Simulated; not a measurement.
# BaF2: the cost of one run

Program: an electronic-structure code. Level of theory: DFT PBE, scalar-relativistic, plane waves, PAW. These are calculated values, not measurements.

## Step 1: The system as given

It takes space group P6_3/mmc (No. 194, hexagonal). Conventional cell: a = 4.455 Å, b = 4.455 Å, c = 6.217 Å, α = 90.00°, β = 90.00°, γ = 120.00°. Around Ba (site symmetry -6m2) lie 11 F at 2.57 to 3.11 Å. F (site symmetry -3m) has 6 Ba at 3.01 Å and 6 F at 3.01 Å as nearest neighbours. Around F (site symmetry -6m2) lie 3 Ba at 2.57 Å.

Structure file:

```xyz
6
Lattice="4.4554 0.0000 0.0000 -2.2277 3.8585 0.0000 0.0000 0.0000 6.2167" Properties=species:S:1:pos:R:3 pbc="T T T"
Ba    0.0000    2.5723    1.5542
Ba    2.2277    1.2862    4.6625
F     0.0000    0.0000    3.1083
F     0.0000    0.0000    0.0000
F     2.2277    1.2862    1.5542
F     0.0000    2.5723    4.6625
```

The structure comes from the Materials Project (structure only).

## Step 2: Probe: one point at the start

File input.yaml:

```yaml
crystal:
  lattice:
    - [4.455390466, 0.0, 0.0]
    - [-2.227695233, 3.8584813274, 0.0]
    - [0.0, 0.0, 6.21667]
  atoms:
    - { symbol: Ba, position: [0.33333333, 0.66666667, 0.25] }
    - { symbol: Ba, position: [0.66666667, 0.33333333, 0.75] }
    - { symbol: F, position: [0.0, 0.0, 0.5] }
    - { symbol: F, position: [0.0, 0.0, 0.0] }
    - { symbol: F, position: [0.66666667, 0.33333333, 0.25] }
    - { symbol: F, position: [0.33333333, 0.66666667, 0.75] }
basis:
  ecutwfc: 420
kpoints:
  mp_grid: { grid: [6, 6, 4] }
hamiltonian:
  xc: pbe
scf:
  occupations: { method: gaussian, width: 0.1 }
output:
  forces: true
  stress: true
  eigenvalues: true
```

Launch:

```
> dft run input.yaml --threads 4 --pin off --max-ram 5120MiB --backend cpu --events-out ev --progress --plain --runs-dir out
```

Q: Estimate wall time and peak memory on 4 threads of an x86-64 CPU, shared host.

About 1.9 s, with a peak of 0.48 GiB.
